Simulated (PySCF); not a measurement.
# B₂H₅NO: core binding energies at several levels of theory, part 2 of 3

PySCF 2.14.0. Atoms count from 0. The steps go on from the part before.

## Step 6: X-ray photoelectron lines: PBE, X2C

Job settings and geometry (Å):

```
{"job": {"kind": "xps", "xc": "PBE"}, "charge": 0, "multiplicity": 1}
B     -1.771294     0.503793     0.348078
O     -0.667106    -0.269775     0.299680
B      0.581165     0.095804    -0.187730
N      1.620770    -0.821402    -0.074962
H     -1.743157     1.644931    -0.066617
H     -2.777963     0.020415     0.817214
H      0.759606     1.179946    -0.694891
H      2.557484    -0.630822    -0.399400
H      1.494722    -1.730995     0.351657
```

Level: delta-SCF UKS PBE, pcX-2 on the ionised atom, pcseg-1 elsewhere, spin-free X2C.

What it wrote:

```text
ground state, core basis on atom 0 (B), 112 functions
  cycle   1  E = -182.53238719  |g| = 6.93e-01
  cycle   2  E = -182.13810682  |g| = 1.54e+00
  cycle   3  E = -182.62391392  |g| = 1.74e-01
  cycle   4  E = -182.63000550  |g| = 7.51e-02
  cycle   5  E = -182.63092034  |g| = 3.41e-02
  cycle   6  E = -182.63122784  |g| = 4.64e-03
  cycle   7  E = -182.63123383  |g| = 6.03e-04
  cycle   8  E = -182.63123422  |g| = 1.83e-04
  E(ground) = -182.63127505 Eh
hole in B 1s of atom 0
  cycle   1  E = -175.02745151  |g| = 1.16e+00
  cycle   2  E = -172.77688870  |g| = 2.04e+00
  cycle   3  E = -175.09339666  |g| = 8.10e-01
  cycle   4  E = -175.39428209  |g| = 2.69e-01
  cycle   5  E = -175.40873363  |g| = 2.34e-01
  cycle   6  E = -175.42903208  |g| = 9.91e-02
  cycle   7  E = -175.43345741  |g| = 1.94e-02
  cycle   8  E = -175.43368086  |g| = 8.76e-03
  cycle   9  E = -175.43374896  |g| = 6.04e-03
  cycle  10  E = -175.43378438  |g| = 2.28e-03
  cycle  11  E = -175.43378829  |g| = 6.73e-04
  cycle  12  E = -175.43378849  |g| = 4.97e-05
  E(ion) = -175.43386789 Eh   <S^2> = 0.8474   hole on atom = 1.000   binding energy = 195.851 eV
ground state, core basis on atom 1 (O), 112 functions
  cycle   1  E = -182.66300709  |g| = 1.15e-01
  cycle   2  E = -182.66215079  |g| = 7.78e-02
  cycle   3  E = -182.66179214  |g| = 9.07e-02
  cycle   4  E = -182.66323544  |g| = 5.34e-03
  cycle   5  E = -182.66324296  |g| = 1.01e-03
  cycle   6  E = -182.66324285  |g| = 4.16e-04
  E(ground) = -182.66319499 Eh
hole in O 1s of atom 1
  cycle   1  E = -162.08248427  |g| = 2.25e+00
  cycle   2  E = -161.36680453  |g| = 2.42e+00
  cycle   3  E = -162.79620732  |g| = 5.18e-01
  cycle   4  E = -162.76143992  |g| = 5.31e-01
  cycle   5  E = -162.89767904  |g| = 6.94e-02
  cycle   6  E = -162.89979179  |g| = 1.14e-02
  cycle   7  E = -162.89985177  |g| = 3.03e-03
  cycle   8  E = -162.89985615  |g| = 5.14e-04
  cycle   9  E = -162.89985666  |g| = 1.56e-04
  E(ion) = -162.89985687 Eh   <S^2> = 0.7562   hole on atom = 1.000   binding energy = 537.788 eV
ground state, core basis on atom 2 (B), 112 functions
  cycle   1  E = -182.63283559  |g| = 8.73e-02
  cycle   2  E = -182.62971767  |g| = 1.46e-01
  cycle   3  E = -182.63352179  |g| = 2.56e-02
  cycle   4  E = -182.63362732  |g| = 9.82e-03
  cycle   5  E = -182.63365150  |g| = 2.13e-03
  cycle   6  E = -182.63365256  |g| = 3.53e-04
  E(ground) = -182.63334228 Eh
hole in B 1s of atom 2
  cycle   1  E = -175.02629082  |g| = 1.18e+00
  cycle   2  E = -172.89759927  |g| = 1.97e+00
  cycle   3  E = -175.02230937  |g| = 7.84e-01
  cycle   4  E = -175.31758178  |g| = 4.80e-01
  cycle   5  E = -175.40859816  |g| = 2.06e-01
  cycle   6  E = -175.42474157  |g| = 9.13e-02
  cycle   7  E = -175.42758173  |g| = 3.73e-02
  cycle   8  E = -175.42818424  |g| = 3.63e-03
  cycle   9  E = -175.42819377  |g| = 1.34e-03
  cycle  10  E = -175.42819568  |g| = 3.96e-04
  E(ion) = -175.42795063 Eh   <S^2> = 0.7713   hole on atom = 1.000   binding energy = 196.069 eV
ground state, core basis on atom 3 (N), 112 functions
  cycle   1  E = -182.64694801  |g| = 9.16e-02
  cycle   2  E = -182.64672502  |g| = 4.00e-02
  cycle   3  E = -182.64635401  |g| = 5.90e-02
  cycle   4  E = -182.64704020  |g| = 6.80e-03
  cycle   5  E = -182.64705314  |g| = 1.19e-03
  cycle   6  E = -182.64705231  |g| = 3.42e-04
  E(ground) = -182.64677013 Eh
hole in N 1s of atom 3
  cycle   1  E = -167.08977752  |g| = 1.88e+00
  cycle   2  E = -164.45581264  |g| = 2.58e+00
  cycle   3  E = -167.49899461  |g| = 7.01e-01
  cycle   4  E = -167.71808710  |g| = 3.74e-01
  cycle   5  E = -167.75058440  |g| = 2.55e-01
  cycle   6  E = -167.77471357  |g| = 2.97e-02
  cycle   7  E = -167.77519030  |g| = 7.80e-03
  cycle   8  E = -167.77521998  |g| = 2.37e-03
  cycle   9  E = -167.77522308  |g| = 5.90e-04
  cycle  10  E = -167.77522302  |g| = 9.12e-05
  E(ion) = -167.77491962 Eh   <S^2> = 0.7579   hole on atom = 1.000   binding energy = 404.684 eV
```

Wall time 8.4 s (1 thread of Arm Neoverse V1, shared host); peak memory 0.36 GiB.

The holes in one table. −ε is the ground-state orbital energy:

```tsv
hole	stands for	environment	ΔSCF (eV)	−ε (eV)	⟨S²⟩
B1s on B0	B0	boron bonded to O, 2 H	195.85	177.5	0.847
O1s on O1	O1	oxygen bonded to 2 B	537.79	511.0	0.756
B1s on B2	B2	boron bonded to N, O, H	196.07	177.6	0.771
N1s on N3	N3	nitrogen bonded to B, 2 H	404.68	380.9	0.758
```

## Step 7: X-ray photoelectron lines: HF, X2C

Same as in step 6 but for these lines:

```diff
@@ -1,2 +1,2 @@
-{"job": {"kind": "xps", "xc": "PBE"}, "charge": 0, "multiplicity": 1}
+{"job": {"kind": "xps", "xc": "HF"}, "charge": 0, "multiplicity": 1}
 B     -1.771294     0.503793     0.348078
```

Method: delta-SCF UKS HF, pcX-2 on the ionised atom, pcseg-1 elsewhere, spin-free X2C.

What it wrote:

```text
ground state, core basis on atom 0 (B), 112 functions
  cycle   1  E = -181.71163563  |g| = 5.10e-01
  cycle   2  E = -181.76714254  |g| = 2.74e-01
  cycle   3  E = -181.78116616  |g| = 6.41e-02
  cycle   4  E = -181.78232349  |g| = 7.85e-03
  cycle   5  E = -181.78234613  |g| = 2.69e-03
  cycle   6  E = -181.78234824  |g| = 7.62e-04
  cycle   7  E = -181.78234846  |g| = 1.67e-04
  E(ground) = -181.78234846 Eh
hole in B 1s of atom 0
  cycle   1  E = -174.15609542  |g| = 1.14e+00
  cycle   2  E = -174.44859096  |g| = 4.44e-01
  cycle   3  E = -174.52443615  |g| = 1.56e-01
  cycle   4  E = -174.53383846  |g| = 4.04e-02
  cycle   5  E = -174.53483049  |g| = 1.47e-02
  cycle   6  E = -174.53523301  |g| = 9.93e-03
  cycle   7  E = -174.53551044  |g| = 6.77e-03
  cycle   8  E = -174.53569574  |g| = 4.83e-03
  cycle   9  E = -174.53582238  |g| = 3.72e-03
  cycle  10  E = -174.53593308  |g| = 2.38e-03
  cycle  11  E = -174.53599471  |g| = 7.47e-04
  cycle  12  E = -174.53599747  |g| = 3.59e-04
  E(ion) = -174.53599747 Eh   <S^2> = 0.8266   hole on atom = 1.000   binding energy = 197.183 eV
ground state, core basis on atom 1 (O), 112 functions
  cycle   1  E = -181.81875725  |g| = 3.58e-02
  cycle   2  E = -181.81886619  |g| = 6.85e-03
  cycle   3  E = -181.81887312  |g| = 4.25e-03
  cycle   4  E = -181.81887596  |g| = 4.02e-04
  E(ground) = -181.81887596 Eh
hole in O 1s of atom 1
  cycle   1  E = -161.24214839  |g| = 2.20e+00
  cycle   2  E = -161.78109431  |g| = 1.13e+00
  cycle   3  E = -162.04801459  |g| = 9.85e-02
  cycle   4  E = -162.05079306  |g| = 2.15e-02
  cycle   5  E = -162.05109794  |g| = 1.18e-02
  cycle   6  E = -162.05121823  |g| = 4.14e-03
  cycle   7  E = -162.05123514  |g| = 9.56e-04
  cycle   8  E = -162.05123612  |g| = 2.76e-04
  E(ion) = -162.05123612 Eh   <S^2> = 0.7666   hole on atom = 1.000   binding energy = 537.905 eV
ground state, core basis on atom 2 (B), 112 functions
  cycle   1  E = -181.78365464  |g| = 4.69e-02
  cycle   2  E = -181.78390453  |g| = 2.79e-02
  cycle   3  E = -181.78403756  |g| = 3.12e-03
  cycle   4  E = -181.78404007  |g| = 5.09e-04
  cycle   5  E = -181.78404017  |g| = 1.93e-04
  E(ground) = -181.78404017 Eh
hole in B 1s of atom 2
  cycle   1  E = -174.15581437  |g| = 1.15e+00
  cycle   2  E = -174.44535555  |g| = 4.70e-01
  cycle   3  E = -174.52848355  |g| = 1.29e-01
  cycle   4  E = -174.53526644  |g| = 3.14e-02
  cycle   5  E = -174.53594106  |g| = 1.42e-02
  cycle   6  E = -174.53640143  |g| = 1.03e-02
  cycle   7  E = -174.53690935  |g| = 7.54e-03
  cycle   8  E = -174.53729007  |g| = 6.20e-03
  cycle   9  E = -174.53771635  |g| = 4.72e-03
  cycle  10  E = -174.53794653  |g| = 2.86e-03
  cycle  11  E = -174.53803225  |g| = 1.46e-03
  cycle  12  E = -174.53804024  |g| = 4.28e-04
  E(ion) = -174.53804024 Eh   <S^2> = 0.8911   hole on atom = 1.000   binding energy = 197.174 eV
ground state, core basis on atom 3 (N), 112 functions
  cycle   1  E = -181.79766783  |g| = 2.83e-02
  cycle   2  E = -181.79772442  |g| = 4.62e-03
  cycle   3  E = -181.79772790  |g| = 2.80e-03
  cycle   4  E = -181.79772936  |g| = 3.39e-04
  E(ground) = -181.79772936 Eh
hole in N 1s of atom 3
  cycle   1  E = -166.23548591  |g| = 1.84e+00
  cycle   2  E = -166.67800138  |g| = 9.57e-01
  cycle   3  E = -166.91147902  |g| = 9.86e-02
  cycle   4  E = -166.91488574  |g| = 2.37e-02
  cycle   5  E = -166.91531197  |g| = 1.49e-02
  cycle   6  E = -166.91555766  |g| = 5.76e-03
  cycle   7  E = -166.91561066  |g| = 1.69e-03
  cycle   8  E = -166.91561521  |g| = 4.03e-04
  E(ion) = -166.91561521 Eh   <S^2> = 0.7735   hole on atom = 1.000   binding energy = 404.963 eV
```

It took 6.1 s on 1 thread of Arm Neoverse V1, shared host; peak memory 0.36 GiB.

Binding energies by hole, beside the orbital energy of the ground state; the difference holds orbital relaxation and, for a density functional, its self-interaction error:

```tsv
hole	stands for	environment	ΔSCF (eV)	−ε (eV)	⟨S²⟩
B1s on B0	B0	boron bonded to O, 2 H	197.18	207.5	0.827
O1s on O1	O1	oxygen bonded to 2 B	537.90	559.9	0.767
B1s on B2	B2	boron bonded to N, O, H	197.17 (doubtful)	207.6	0.891
N1s on N3	N3	nitrogen bonded to B, 2 H	404.96	423.5	0.773
```

Doubtful: the ion did not converge, its hole moved, or its ⟨S²⟩ is well above 0.75.

## Step 8: Core-electron binding energies: SCAN, X2C

Same as in step 7 but for these lines:

```diff
@@ -1,2 +1,2 @@
-{"job": {"kind": "xps", "xc": "HF"}, "charge": 0, "multiplicity": 1}
+{"job": {"kind": "xps", "basis": "pcX-1"}, "charge": 0, "multiplicity": 1}
 B     -1.771294     0.503793     0.348078
```

Level: delta-SCF UKS SCAN, pcX-1 on the ionised atom, pcseg-1 elsewhere, spin-free X2C.

What it wrote:

```text
ground state, core basis on atom 0 (B), 91 functions
  cycle   1  E = -182.67945378  |g| = 6.63e-01
  cycle   2  E = -182.44961522  |g| = 1.25e+00
  cycle   3  E = -182.76264724  |g| = 1.47e-01
  cycle   4  E = -182.76690304  |g| = 5.30e-02
  cycle   5  E = -182.76746246  |g| = 2.03e-02
  cycle   6  E = -182.76757136  |g| = 2.89e-03
  cycle   7  E = -182.76757365  |g| = 5.12e-04
  cycle   8  E = -182.76757446  |g| = 1.80e-04
  E(ground) = -182.77704975 Eh
hole in B 1s of atom 0
  cycle   1  E = -175.14426266  |g| = 1.15e+00
  cycle   2  E = -173.18188052  |g| = 1.87e+00
  cycle   3  E = -175.22114528  |g| = 7.70e-01
  cycle   4  E = -175.50135029  |g| = 2.28e-01
  cycle   5  E = -175.51846429  |g| = 1.98e-01
  cycle   6  E = -175.53320414  |g| = 7.47e-02
  cycle   7  E = -175.53573180  |g| = 2.38e-02
  cycle   8  E = -175.53620170  |g| = 1.09e-02
  cycle   9  E = -175.53643910  |g| = 1.15e-02
  cycle  10  E = -175.53660233  |g| = 1.04e-02
  cycle  11  E = -175.53672760  |g| = 2.45e-03
  cycle  12  E = -175.53673383  |g| = 5.89e-04
  cycle  13  E = -175.53673393  |g| = 1.38e-04
  E(ion) = -175.54609754 Eh   <S^2> = 0.9258   hole on atom = 1.000   binding energy = 196.764 eV
ground state, core basis on atom 1 (O), 91 functions
  cycle   1  E = -182.77038286  |g| = 2.64e-02
  cycle   2  E = -182.77028749  |g| = 2.89e-02
  cycle   3  E = -182.77040889  |g| = 1.19e-02
  cycle   4  E = -182.77043298  |g| = 1.84e-03
  cycle   5  E = -182.77043344  |g| = 3.41e-04
  E(ground) = -182.77635020 Eh
hole in O 1s of atom 1
  cycle   1  E = -162.15839231  |g| = 2.22e+00
  cycle   2  E = -161.77020185  |g| = 2.13e+00
  cycle   3  E = -162.89700718  |g| = 4.41e-01
  cycle   4  E = -162.90715039  |g| = 3.42e-01
  cycle   5  E = -162.96481214  |g| = 4.62e-02
  cycle   6  E = -162.96578635  |g| = 8.22e-03
  cycle   7  E = -162.96581614  |g| = 2.46e-03
  cycle   8  E = -162.96581902  |g| = 6.72e-04
  cycle   9  E = -162.96581959  |g| = 2.13e-04
  E(ion) = -162.97240128 Eh   <S^2> = 0.7606   hole on atom = 1.000   binding energy = 538.893 eV
ground state, core basis on atom 2 (B), 91 functions
  cycle   1  E = -182.76785375  |g| = 3.78e-02
  cycle   2  E = -182.76744601  |g| = 5.69e-02
  cycle   3  E = -182.76803082  |g| = 9.47e-03
  cycle   4  E = -182.76804678  |g| = 3.02e-03
  cycle   5  E = -182.76804804  |g| = 7.27e-04
  cycle   6  E = -182.76804885  |g| = 2.38e-04
  E(ground) = -182.77747234 Eh
hole in B 1s of atom 2
  cycle   1  E = -175.14056357  |g| = 1.16e+00
  cycle   2  E = -173.28010146  |g| = 1.77e+00
  cycle   3  E = -175.19037427  |g| = 7.10e-01
  cycle   4  E = -175.44898624  |g| = 3.95e-01
  cycle   5  E = -175.51384538  |g| = 1.69e-01
  cycle   6  E = -175.52634943  |g| = 6.32e-02
  cycle   7  E = -175.52771335  |g| = 3.17e-02
  cycle   8  E = -175.52817921  |g| = 8.39e-03
  cycle   9  E = -175.52828811  |g| = 4.70e-03
  cycle  10  E = -175.52834640  |g| = 2.08e-03
  cycle  11  E = -175.52836437  |g| = 6.64e-04
  cycle  12  E = -175.52836498  |g| = 1.44e-04
  E(ion) = -175.53826705 Eh   <S^2> = 0.8053   hole on atom = 1.000   binding energy = 196.989 eV
ground state, core basis on atom 3 (N), 91 functions
  cycle   1  E = -182.76811916  |g| = 3.64e-02
  cycle   2  E = -182.76763700  |g| = 5.73e-02
  cycle   3  E = -182.76833660  |g| = 5.38e-03
  cycle   4  E = -182.76833792  |g| = 4.66e-03
  cycle   5  E = -182.76834262  |g| = 5.73e-04
  cycle   6  E = -182.76834258  |g| = 6.22e-05
  E(ground) = -182.77477599 Eh
hole in N 1s of atom 3
  cycle   1  E = -167.18418042  |g| = 1.85e+00
  cycle   2  E = -166.39129765  |g| = 2.05e+00
  cycle   3  E = -167.77970833  |g| = 4.60e-01
  cycle   4  E = -167.81731539  |g| = 3.53e-01
  cycle   5  E = -167.86348064  |g| = 8.37e-02
  cycle   6  E = -167.86613119  |g| = 1.40e-02
  cycle   7  E = -167.86624202  |g| = 4.41e-03
  cycle   8  E = -167.86625549  |g| = 1.65e-03
  cycle   9  E = -167.86625748  |g| = 6.04e-04
  cycle  10  E = -167.86625754  |g| = 1.13e-04
  E(ion) = -167.87178307 Eh   <S^2> = 0.7632   hole on atom = 1.000   binding energy = 405.531 eV
```

Run time: 11 s. Hardware: 1 thread of Arm Neoverse V1, shared host; peak memory 0.36 GiB.

Binding energies by hole, beside the orbital energy of the ground state; the difference holds orbital relaxation and, for a density functional, its self-interaction error:

```tsv
hole	stands for	environment	ΔSCF (eV)	−ε (eV)	⟨S²⟩
B1s on B0	B0	boron bonded to O, 2 H	196.76 (doubtful)	180.5	0.926
O1s on O1	O1	oxygen bonded to 2 B	538.89	516.8	0.761
B1s on B2	B2	boron bonded to N, O, H	196.99	180.6	0.805
N1s on N3	N3	nitrogen bonded to B, 2 H	405.53	385.9	0.763
```

Doubtful: the ion did not converge, its hole moved, or its ⟨S²⟩ is well above 0.75.

## Step 9: Core holes by ΔSCF: SCAN, X2C

Same as in step 8 but for these lines:

```diff
@@ -1,2 +1,2 @@
-{"job": {"kind": "xps", "basis": "pcX-1"}, "charge": 0, "multiplicity": 1}
+{"job": {"kind": "xps", "basis": "def2-TZVP"}, "charge": 0, "multiplicity": 1}
 B     -1.771294     0.503793     0.348078
```

Level: delta-SCF UKS SCAN, def2-TZVP on the ionised atom, pcseg-1 elsewhere, spin-free X2C.

What it wrote:

```text
ground state, core basis on atom 0 (B), 98 functions
  cycle   1  E = -182.69191103  |g| = 6.72e-01
  cycle   2  E = -182.45229864  |g| = 1.28e+00
  cycle   3  E = -182.77700028  |g| = 1.54e-01
  cycle   4  E = -182.78163226  |g| = 5.50e-02
  cycle   5  E = -182.78222622  |g| = 2.14e-02
  cycle   6  E = -182.78234907  |g| = 3.19e-03
  cycle   7  E = -182.78235147  |g| = 6.15e-04
  cycle   8  E = -182.78235263  |g| = 2.30e-04
  E(ground) = -182.79167296 Eh
hole in B 1s of atom 0
  cycle   1  E = -175.15663170  |g| = 1.13e+00
  cycle   2  E = -173.25598707  |g| = 1.72e+00
  cycle   3  E = -175.17570505  |g| = 8.21e-01
  cycle   4  E = -175.48737548  |g| = 2.57e-01
  cycle   5  E = -175.51712231  |g| = 2.15e-01
  cycle   6  E = -175.53466412  |g| = 7.00e-02
  cycle   7  E = -175.53663325  |g| = 2.95e-02
  cycle   8  E = -175.53724313  |g| = 9.38e-03
  cycle   9  E = -175.53747157  |g| = 9.61e-03
  cycle  10  E = -175.53765436  |g| = 1.11e-02
  cycle  11  E = -175.53777460  |g| = 7.19e-03
  cycle  12  E = -175.53783660  |g| = 1.49e-03
  cycle  13  E = -175.53783760  |g| = 7.71e-04
  cycle  14  E = -175.53783880  |g| = 1.10e-04
  E(ion) = -175.54758141 Eh   <S^2> = 0.9100   hole on atom = 1.000   binding energy = 197.122 eV
ground state, core basis on atom 1 (O), 98 functions
  cycle   1  E = -182.81224803  |g| = 6.15e-02
  cycle   2  E = -182.81028111  |g| = 1.21e-01
  cycle   3  E = -182.81287680  |g| = 4.82e-03
  cycle   4  E = -182.81288052  |g| = 2.04e-03
  cycle   5  E = -182.81288185  |g| = 7.15e-04
  cycle   6  E = -182.81288196  |g| = 9.47e-05
  E(ground) = -182.81908518 Eh
hole in O 1s of atom 1
  cycle   1  E = -162.19881820  |g| = 2.14e+00
  cycle   2  E = -161.84607509  |g| = 1.92e+00
  cycle   3  E = -162.89899789  |g| = 4.94e-01
  cycle   4  E = -162.93489843  |g| = 3.33e-01
  cycle   5  E = -162.98872103  |g| = 5.22e-02
  cycle   6  E = -162.98995582  |g| = 6.92e-03
  cycle   7  E = -162.98998043  |g| = 2.55e-03
  cycle   8  E = -162.98998440  |g| = 5.92e-04
  cycle   9  E = -162.98998394  |g| = 2.41e-04
  E(ion) = -162.99695881 Eh   <S^2> = 0.7604   hole on atom = 1.000   binding energy = 539.388 eV
ground state, core basis on atom 2 (B), 98 functions
  cycle   1  E = -182.78313800  |g| = 9.83e-02
  cycle   2  E = -182.77881660  |g| = 1.80e-01
  cycle   3  E = -182.78481390  |g| = 1.10e-02
  cycle   4  E = -182.78483965  |g| = 3.72e-03
  cycle   5  E = -182.78484260  |g| = 1.31e-03
  cycle   6  E = -182.78484218  |g| = 2.68e-04
  E(ground) = -182.79413608 Eh
hole in B 1s of atom 2
  cycle   1  E = -175.15587711  |g| = 1.14e+00
  cycle   2  E = -173.33908372  |g| = 1.65e+00
  cycle   3  E = -175.10662835  |g| = 8.00e-01
  cycle   4  E = -175.45504205  |g| = 3.86e-01
  cycle   5  E = -175.51502002  |g| = 1.90e-01
  cycle   6  E = -175.53221018  |g| = 6.14e-02
  cycle   7  E = -175.53343076  |g| = 3.52e-02
  cycle   8  E = -175.53397864  |g| = 8.80e-03
  cycle   9  E = -175.53407699  |g| = 4.46e-03
  cycle  10  E = -175.53414463  |g| = 2.07e-03
  cycle  11  E = -175.53416319  |g| = 8.14e-04
  cycle  12  E = -175.53416391  |g| = 1.63e-04
  E(ion) = -175.54469965 Eh   <S^2> = 0.7967   hole on atom = 1.000   binding energy = 197.267 eV
ground state, core basis on atom 3 (N), 98 functions
  cycle   1  E = -182.79779080  |g| = 1.76e-02
  cycle   2  E = -182.79770890  |g| = 2.56e-02
  cycle   3  E = -182.79783356  |g| = 3.93e-03
  cycle   4  E = -182.79783717  |g| = 1.80e-03
  cycle   5  E = -182.79783687  |g| = 3.17e-04
  E(ground) = -182.80478225 Eh
hole in N 1s of atom 3
  cycle   1  E = -167.21146356  |g| = 1.80e+00
  cycle   2  E = -166.43392889  |g| = 1.89e+00
  cycle   3  E = -167.76841079  |g| = 5.07e-01
  cycle   4  E = -167.83218122  |g| = 3.46e-01
  cycle   5  E = -167.87585230  |g| = 9.05e-02
  cycle   6  E = -167.87898488  |g| = 1.39e-02
  cycle   7  E = -167.87909062  |g| = 4.40e-03
  cycle   8  E = -167.87910466  |g| = 1.77e-03
  cycle   9  E = -167.87910756  |g| = 6.33e-04
  cycle  10  E = -167.87910761  |g| = 1.33e-04
  E(ion) = -167.88460671 Eh   <S^2> = 0.7627   hole on atom = 1.000   binding energy = 405.999 eV
```

It took 13 s on 1 thread of Arm Neoverse V1, shared host; peak memory 0.36 GiB.

The holes in one table. −ε is the ground-state orbital energy:

```tsv
hole	stands for	environment	ΔSCF (eV)	−ε (eV)	⟨S²⟩
B1s on B0	B0	boron bonded to O, 2 H	197.12 (doubtful)	180.6	0.910
O1s on O1	O1	oxygen bonded to 2 B	539.39	516.9	0.760
B1s on B2	B2	boron bonded to N, O, H	197.27	180.7	0.797
N1s on N3	N3	nitrogen bonded to B, 2 H	406.00	386.0	0.763
```

Doubtful: the ion did not converge, its hole moved, or its ⟨S²⟩ is well above 0.75.

(Continued in part 3 of 3.)
